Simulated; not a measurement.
# LaIn3 (AuCu3 type): other levels of theory at one geometry

How much do the gap and the pressure of LaIn3 (AuCu3 type) depend on the functional and spin–orbit coupling? The cell was built by placing the elements on the sites of a structure type; the runs don't test whether it is the stable form.

Program: an electronic-structure code. Level of theory: DFT at several levels, plane waves, PAW. These are calculated values, not measurements.

2 further runs of the same task are left out: 1 that didn't finish, 1 set aside as unsound or not needed. Runs told in other sessions of the task aren't counted.

**1. Starting point**

It takes space group Pm-3m (No. 221, cubic). Conventional cell: a = 4.796 Å, b = 4.796 Å, c = 4.796 Å, α = 90.00°, β = 90.00°, γ = 90.00°. La (site symmetry m-3m) is surrounded by 12 In at 3.39 Å. In (site symmetry 4/mmm) is surrounded by 4 La at 3.39 Å and 8 In at 3.39 Å.

Coordinates:

```
La In
1.0
     4.79613    0.00000    0.00000
     0.00000    4.79613    0.00000
     0.00000    0.00000    4.79613
La In
1 3
Direct
  0.00000 0.00000 0.00000
  0.00000 0.50000 0.50000
  0.50000 0.50000 0.00000
  0.50000 0.00000 0.50000
```

This cell comes from an earlier session at PBE: 27.581 Å³/atom at 0.00 GPa, on a 8×8×8 mesh, a metal on this mesh.

Levels to run: PBE+SOC; r²SCAN; PBEsol; LDA; HSE06. Hardware: 2 threads of Arm Neoverse V1, shared host.

**2. PBE+SOC**

The input, input.yaml:

```yaml
crystal:
  lattice:
    - [4.7961345029, 0.0, 0.0]
    - [0.0, 4.7961345029, 0.0]
    - [0.0, 0.0, 4.7961345029]
  atoms:
    - { symbol: La, position: [0.0, 0.0, 0.0] }
    - { symbol: In, position: [0.0, 0.5, 0.5] }
    - { symbol: In, position: [0.5, 0.5, 0.0] }
    - { symbol: In, position: [0.5, 0.0, 0.5] }
basis:
  ecutwfc: 420
  ecutrho_ratio: 4
kpoints:
  mp_grid: { grid: [8, 8, 8] }
hamiltonian:
  xc: pbe
scf:
  occupations: { method: gaussian, width: 0.05 }
output:
  forces: true
  stress: true
  eigenvalues: true
  populations: true
  hubbard: { sites: [{ species: La, l: f }] }
  dos: { projected: true, de: 0.02 }
  write_density: true
  write_potential: true
  elf: true
  volumetric_format: npy
magnetization:
  noncollinear: true
  spin_orbit: true
```

Started as:

```console
dft run input.yaml --threads 2 --pin off --max-ram 2662MiB --backend cpu --events-out ev --progress --plain --runs-dir out
```

The runs that follow: r²SCAN; PBEsol; LDA; HSE06.

Before running it: what results should come out? Wanted: for each run, pressure.

**Answer**, as computed:

| level | mesh | gap on the mesh (eV) | pressure (GPa) | time |
| --- | --- | --- | --- | --- |
| PBE | 8×8×8 | metal | 0.0 | 27 s* |
| LDA | 8×8×8 | metal | -4.7 | 4.8 s |
| PBEsol | 8×8×8 | metal | -3.0 | 4.8 s |
| PBE+SOC | 8×8×8 | metal | -0.1 | 46 s* |
| r²SCAN | 8×8×8 | metal | -0.9 | 14 s |
| HSE06 | 4×4×4 | metal | -0.7 | 47 s |

Times are on 2 threads of Arm Neoverse V1, shared host. * Includes bands or densities of states.

The pressure runs from -4.7 GPa (LDA) to 0.0 GPa (PBE); a negative pressure means that level wants a smaller cell, a positive one a larger cell. Every level gives a metal. Total energies of different levels have different zeros and can't be compared. Hybrids use a coarser mesh.
